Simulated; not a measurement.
Debugging an atomisation energy of CH3O, SMILES C[O] (the DFT code, driven from Python).

Notebook, run cell by cell (the value of a cell's last expression is shown):

```python
from collections import Counter

import dft as az
```

```python
def total_energy(molecule, charge=0, unpaired=0):
    calc = (
        molecule.calculation()
        .basis(gaussian="def2-TZVPP")
        .correlation("CCSD(T)")
        .basis(500)
    )
    if charge:
        calc = calc.charge(charge)
    if unpaired:
        calc = calc.spin("collinear", total=unpaired)
    return calc.run(threads=1).report["free_energy_ev"]

geometry_ang = [
    ("C", (0.00383, 0.03014, -0.0268)),
    ("O", (0.98901, -0.81084, -0.233)),
    ("H", (-0.97637, -0.5006, -0.06471)),
    ("H", (-0.02025, 0.89941, -0.7071)),
    ("H", (0.00378, 0.38189, 1.03162)),
]
mol = az.Crystal.molecule()
for symbol, xyz in geometry_ang:
    mol = mol.atom(symbol, xyz)
```

```python
unpaired = {"C": 2, "O": 2, "H": 1}
counts = Counter(site.symbol for site in mol.cartesian_sites)
atom_energy = {s: total_energy(az.Crystal.molecule().atom(s, (0, 0, 0)), 0, unpaired[s]) for s in counts}
whole = total_energy(mol, 0, 1)
for s, e in atom_energy.items():
    print(f"{s:2s} x{counts[s]}  {e:14.5f} eV")
print(f"CH3O: {whole:.5f} eV")
split = sum(counts[s] * e for s, e in atom_energy.items()) - whole
print(f"atomisation energy (no zero-point term): {23.060548 * split:.1f} kcal/mol, {split / sum(counts.values()):.3f} eV an atom")
```

    Traceback (most recent call last):
      File "<cell 3>", line 3, in <module>
        atom_energy = {s: total_energy(az.Crystal.molecule().atom(s, (0, 0, 0)), 0, unpaired[s]) for s in counts}
                          ~~~~~~~~~~~~^^^^^^^^^^^^^^^^^^^^^^^^^^^^^^^^^^^^^^^^^^^^^^^^^^^^^^^^^^
      File "<cell 2>", line 12, in total_energy
        return calc.run(threads=1).report["free_energy_ev"]
               ~~~~~~~~^^^^^^^^^^^
      ...
    dft.RefusalError: invalid value for `basis.gaussian`: such a run doesn't read basis.ecutwfc; remove what it names

Find the fault and give the corrected session.

The fault: a plane-wave cutoff beside a Gaussian basis. Mended:

```diff
--- before
+++ after
@@
         .correlation("CCSD(T)")
-        .basis(500)
     )
```

The cells in order, each with its output:

(earlier cells as before)

In [2]:
```python
def total_energy(molecule, charge=0, unpaired=0):
    calc = (
        molecule.calculation()
        .basis(gaussian="def2-TZVPP")
        .correlation("CCSD(T)")
    )
    if charge:
        calc = calc.charge(charge)
    if unpaired:
        calc = calc.spin("collinear", total=unpaired)
    return calc.run(threads=1).report["free_energy_ev"]

geometry_ang = [
    ("C", (0.00383, 0.03014, -0.0268)),
    ("O", (0.98901, -0.81084, -0.233)),
    ("H", (-0.97637, -0.5006, -0.06471)),
    ("H", (-0.02025, 0.89941, -0.7071)),
    ("H", (0.00378, 0.38189, 1.03162)),
]
mol = az.Crystal.molecule()
for symbol, xyz in geometry_ang:
    mol = mol.atom(symbol, xyz)
```

In [3]:
```python
unpaired = {"C": 2, "O": 2, "H": 1}
counts = Counter(site.symbol for site in mol.cartesian_sites)
atom_energy = {s: total_energy(az.Crystal.molecule().atom(s, (0, 0, 0)), 0, unpaired[s]) for s in counts}
whole = total_energy(mol, 0, 1)
for s, e in atom_energy.items():
    print(f"{s:2s} x{counts[s]}  {e:14.5f} eV")
print(f"CH3O: {whole:.5f} eV")
split = sum(counts[s] * e for s, e in atom_energy.items()) - whole
print(f"atomisation energy (no zero-point term): {23.060548 * split:.1f} kcal/mol, {split / sum(counts.values()):.3f} eV an atom")
```
```text
C  x1     -1028.07419 eV
O  x1     -2040.22115 eV
H  x3       -13.60052 eV
CH3O: -3125.92754 eV
atomisation energy (no zero-point term): 388.1 kcal/mol, 3.366 eV an atom
```

Notes:
- Total energies depend on the basis set; only differences at equal settings carry meaning.
- The geometry is a force-field or estimated start, not a minimum of this method, and the basis set is short of its limit. All parts are taken at fixed geometry, without zero-point energy.
- The species is open-shell (spin multiplicity 2).
- The whole script took 53 s on 1 thread of Arm Neoverse V1, on a shared host, peak memory 0.82 GiB.
